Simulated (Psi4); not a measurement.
**InSiNH6 (SMILES N[SiH2][InH2]) at B3LYP/def2-SVP (core potential)**

Aim: the energy change on altering one bond length of InSiNH6 at B3LYP/def2-SVP (core potential), from 2 runs. 

The calculation is run with Psi4 1.11.

4 further runs of the same task are left out: 4 that didn't finish. Runs told in other sessions of the task aren't counted.

## 1. Starting point

InSiNH6: 9 atoms, total charge 0, spin state singlet. As SMILES, `N[SiH2][InH2]`. The coordinates come from a PBE0-D4/def2-TZVP relaxation. This is one conformer, not always the lowest.

Bond lengths: N1–Si2 1.729 Å, Si2–In3 2.572 Å, N1–H4 1.007 Å, N1–H5 1.008 Å, Si2–H6 1.491 Å, Si2–H7 1.501 Å, In3–H8 1.735 Å, In3–H9 1.730 Å. Some angles: N1–Si2–In3 109.0°, N1–Si2–H6 107.5°, N1–Si2–H7 115.0°, In3–Si2–H6 111.6°, In3–Si2–H7 108.8°, Si2–N1–H4 119.3°, Si2–N1–H5 120.1°, Si2–In3–H8 120.6°, Si2–In3–H9 122.7°, H6–Si2–H7 104.9°.

## 2. The energy at B3LYP/def2-SVP (core potential)

calc.in

```
memory 2200 MB

molecule mol {
  N     -0.891500     0.591400    -1.336400
  Si     0.373800     0.744000    -0.168700
  In     0.267200    -1.255400     1.446100
  H     -1.095600    -0.314200    -1.726600
  H     -1.035700     1.316000    -2.022500
  H      0.170000     2.036500     0.545200
  H      1.758900     0.832100    -0.740700
  H     -0.551200    -2.716800     0.991900
  H      1.004100    -1.233700     3.011600
  symmetry c1
}

set basis def2-SVP
set reference rks
set puream true
set e_convergence 1e-09
set d_convergence 1e-08
set scf_type pk
set dft_radial_points 99
set dft_spherical_points 590

e, wfn = energy('b3lyp', return_wfn=True)
oeprop(wfn, 'MAYER_INDICES', 'QUADRUPOLE', 'DIPOLE', title='B3LYP')
```

Launch:

```console
$ psi4 -i calc.in -o calc.out -n 1
```

calc.out:

```text
[...]
    !!!  WARNING: ECP capability is in beta. Please check occupations closely.  !!!
[...]
  Running in c1 symmetry.
[...]
  Nuclear repulsion =  171.526686821222199
[...]
  Multiplicity = 1
[...]
  Nalpha       = 24
  Nbeta        = 24
[...]
    Number of basis functions: 88
[...]
   @RKS iter   1:  -537.65210031136621   -9.06639e-01   8.60937e-03 ADIIS/DIIS
[...]
   @RKS iter  12:  -537.92598612230836   -1.81899e-12   2.64831e-09 DIIS
[...]
    Orbital Energies [Eh]
    ---------------------
    Doubly Occupied:
       1A    -66.113901     2A    -14.303261     3A     -5.281089
       4A     -4.670895     5A     -3.643324     6A     -3.642761
       7A     -3.642203     8A     -3.080236     9A     -3.068607
      10A     -3.068202    11A     -0.834437    12A     -0.766978
      13A     -0.760738    14A     -0.759779    15A     -0.757868
      16A     -0.754703    17A     -0.528037    18A     -0.488343
      19A     -0.415872    20A     -0.390720    21A     -0.345160
      22A     -0.284433    23A     -0.264562    24A     -0.242169
[...]
  @RKS Final Energy:  -537.92598612230836
   => Energetics <=
    Nuclear Repulsion Energy =            171.5266868212221993
    One-Electron Energy =               -1155.7483101948887452
    Two-Electron Energy =                 484.2029758208790327
    DFT Exchange-Correlation Energy =     -37.9073385695208742
    Empirical Dispersion Energy =           0.0000000000000000
    VV10 Nonlocal Energy =                  0.0000000000000000
    Total Energy =                       -537.9259861223083590
[...]
 Multipole Moments:
 ------------------------------------------------------------------------------------
     Multipole            Electronic (a.u.)      Nuclear  (a.u.)        Total (a.u.)
 ------------------------------------------------------------------------------------
 L = 1.  Multiply by 2.5417464519 to convert [e a0] to [Debye]
 Dipole X            :          6.7948357           -6.9317618           -0.1369261
 Dipole Y            :        -41.6594448           41.6890252            0.0295804
 Dipole Z            :         43.5619916          -44.1356534           -0.5736618
 Magnitude           :                                                    0.5905181
 L = 2.  Multiply by 1.3450342976 to convert [e a0^2] to [Debye ang]
 Quadrupole XX       :        -89.8662282           55.4084436          -34.4577846
 Quadrupole XY       :         20.7762621          -22.4094447           -1.6331826
[...]
```

Run time: 12 s. Hardware: 1 thread of Intel Xeon 6975P-C (Granite Rapids), shared host; peak memory 1.3 GiB.

## 3. The distorted shape: energy and gradient at B3LYP/def2-SVP (core potential)

h6innsi.dat

```
memory 2200 MB

molecule {
  0 1
  N     -1.081293     0.568510    -1.511553
  Si     0.373800     0.744000    -0.168700
  In     0.267200    -1.255400     1.446100
  H     -1.285393    -0.337090    -1.901753
  H     -1.225493     1.293110    -2.197653
  H      0.170000     2.036500     0.545200
  H      1.758900     0.832100    -0.740700
  H     -0.551200    -2.716800     0.991900
  H      1.004100    -1.233700     3.011600
  symmetry c1
}

set {
  basis def2-SVP
  puream true
  e_convergence 1e-09
  d_convergence 1e-08
  scf_type pk
  dft_radial_points 99
  dft_spherical_points 590
}

e, wfn = gradient("b3lyp", return_wfn=True)
oeprop(wfn, "WIBERG_LOWDIN_INDICES", "QUADRUPOLE", "MAYER_INDICES")
```

Launch:

```console
$ psi4 -n 1 h6innsi.dat h6innsi.out
```

h6innsi.out, shortened:

```text
[...]
  Running in c1 symmetry.
[...]
  Nuclear repulsion =  165.300744294457957
[...]
  Multiplicity = 1
[...]
  Nalpha       = 24
  Nbeta        = 24
[...]
    Number of basis functions: 88
[...]
   @RKS iter   1:  -537.64240437557942   -1.09147e+00   8.43225e-03 ADIIS/DIIS
[...]
   @RKS iter  12:  -537.90664927607838   -2.16005e-12   3.49553e-09 DIIS
[...]
    Orbital Energies [Eh]
    ---------------------
    Doubly Occupied:
       1A    -66.132644     2A    -14.296769     3A     -5.296513
       4A     -4.677426     5A     -3.659142     6A     -3.658013
       7A     -3.657754     8A     -3.086750     9A     -3.075326
      10A     -3.074608    11A     -0.796897    12A     -0.773418
      13A     -0.767374    14A     -0.766126    15A     -0.764365
      16A     -0.761277    17A     -0.523218    18A     -0.460597
      19A     -0.416025    20A     -0.369269    21A     -0.346693
      22A     -0.288744    23A     -0.262781    24A     -0.229870
[...]
  @RKS Final Energy:  -537.90664927607838
   => Energetics <=
    Nuclear Repulsion Energy =            165.3007442944579566
    One-Electron Energy =               -1143.2334025302347982
    Two-Electron Energy =                 477.8708615630808936
    DFT Exchange-Correlation Energy =     -37.8448526033824066
    Empirical Dispersion Energy =           0.0000000000000000
    VV10 Nonlocal Energy =                  0.0000000000000000
    Total Energy =                       -537.9066492760783831
[...]
  -Total Gradient:
     Atom            X                  Y                   Z
    ------   -----------------  -----------------  -----------------
       1       -0.042311975495    -0.009300322915    -0.056372377979
       2        0.044731047664     0.004867497070     0.048055855200
       3        0.002434165034     0.002367522106     0.000411607338
       4       -0.003594139880     0.008521908658     0.001957019434
       5       -0.003564274843    -0.006639374363     0.004463225641
       6        0.002598011042    -0.001270708448     0.001415360308
       7        0.000261742080    -0.000097351009     0.002103219585
       8        0.001215064831     0.002384972007     0.000782725482
       9       -0.001760623249    -0.000834210087    -0.002821678580
[...]
 Multipole Moments:
 ------------------------------------------------------------------------------------
[...]
```

Wall time 16 s (1 thread of Intel Xeon 6975P-C (Granite Rapids), shared host); peak memory 1.3 GiB.

## 4. What came out

At B3LYP/def2-SVP (core potential):

| quantity | value |
| --- | --- |
| first shape: total energy | -537.92599 Eh |
| first shape: dipole moment | 1.50 D |
| first shape: HOMO energy | -6.59 eV |
| first shape: LUMO energy | -2.14 eV |
| first shape: HOMO–LUMO gap | 4.44 eV |
| distorted shape: total energy | -537.90665 Eh |
| distorted shape: dipole moment | 0.75 D |
| distorted shape: HOMO energy | -6.26 eV |
| distorted shape: LUMO energy | -2.27 eV |
| distorted shape: HOMO–LUMO gap | 3.98 eV |
| distorted shape: largest force on an atom | 3.656 eV/Å |
| energy change with the N1–Si2 bond stretched from 1.729 to 1.988 Å | 0.526 eV |

In words: With the N1–Si2 bond stretched from 1.729 to 1.988 Å the energy rises by 0.53 eV (12.1 kcal/mol). The first shape isn't relaxed at this level, so the change isn't measured from a minimum.
